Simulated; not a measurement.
# CH5NSiTe: comparison of dispersion corrections, by script

The task is a comparison of dispersion corrections, for CH5NSiTe. SMILES: N=C[Te][SiH3].

All numbers are computed with the Python package of the program. The levels of theory stand in the script.

## (1) Starting point

Bond lengths: N1–C2 1.238 Å, C2–Te3 2.105 Å, Te3–Si4 2.391 Å, N1–H5 1.034 Å, C2–H6 1.096 Å, Si4–H7 1.497 Å, Si4–H8 1.462 Å, Si4–H9 1.531 Å. Angles: N1–C2–Te3 118.2°, N1–C2–H6 121.2°, Te3–C2–H6 120.6°, C2–N1–H5 126.3°, C2–Te3–Si4 91.3°, Te3–Si4–H7 109.7°, Te3–Si4–H8 111.6°, Te3–Si4–H9 112.0°, H7–Si4–H8 107.9°, H7–Si4–H9 107.0°, H8–Si4–H9 108.5°.

ch5nsite.xyz, read by the script:

```xyz
9

N     0.29530    1.72620   -1.37340
C     0.79420    1.40560   -0.28690
Te    1.56680   -0.54190   -0.08250
Si   -0.53680   -1.34980    0.71720
H     0.18580    1.11500   -2.20020
H     0.85290    2.11950    0.54290
H    -1.59030   -1.12570   -0.32210
H    -0.48900   -2.78190    1.00740
H    -0.99020   -0.61330    1.98040
```

## (2) The code

The input, ch5nsite.py:

```python
"""Size of D3 and D4 in CH5NSiTe."""

import warnings

import dft

BASIS = "def2-SVP"

warnings.simplefilter("ignore", dft.DeckWarning)

system = dft.Crystal.molecule_from_extxyz("ch5nsite.xyz")

calculation = system.calculation().basis(gaussian=BASIS)
for name in ["b3lyp", "revpbe"]:
    for correction in ("d3bj", "d4"):
        report = calculation.functional(name, dispersion=correction).run(threads=1).report
        print(f"{name:8s} {correction:5s} total {report['free_energy_ev']:.5f} eV, of which dispersion {1000 * report['dispersion']['energy']['ev']:.2f} meV")
```

## (3) The run

On the command line:

```sh
$ python ch5nsite.py
```

Log:

```text
b3lyp    d3bj  total -17777.14811 eV, of which dispersion -456.33 meV
b3lyp    d4    total -17777.08034 eV, of which dispersion -388.56 meV
revpbe   d3bj  total -17773.18336 eV, of which dispersion -566.59 meV
revpbe   d4    total -17773.24746 eV, of which dispersion -630.69 meV
```

Run time: 15 s. Hardware: 1 thread of Arm Neoverse V1, shared host; peak memory 0.26 GiB.

## (4) The engine's runs

The 4 runs, in the order started:

```
run  functional  dispersion  energy (eV)  SCF cycles  CPU time (s)
  1       b3lyp        d3bj  -17777.1481          19           4.5
  2       b3lyp          d4  -17777.0803          19           4.5
  3      revpbe        d3bj  -17773.1834          19           2.7
  4      revpbe          d4  -17773.2475          19           2.8
```

Totals hang on method, basis and potentials, so only like runs compare.

## (5) Results

```
         quantity                   value
dispersion energy  -630.69 to -388.56 meV
    runs compared                       4
```

In words: The dispersion term depends on the functional it is damped for, so it isn't a property of the molecule alone. All 4 runs converged. The geometry is a force-field or estimated start, not a minimum of this method, and the basis set is short of its limit. D4 holds the three-body term, and d3bj doesn't. def2 sets replace the cores of elements past krypton by effective core potentials. b3lyp holds the VWN-RPA fit, as in Gaussian; the form of ORCA and Turbomole is b3lyp5.
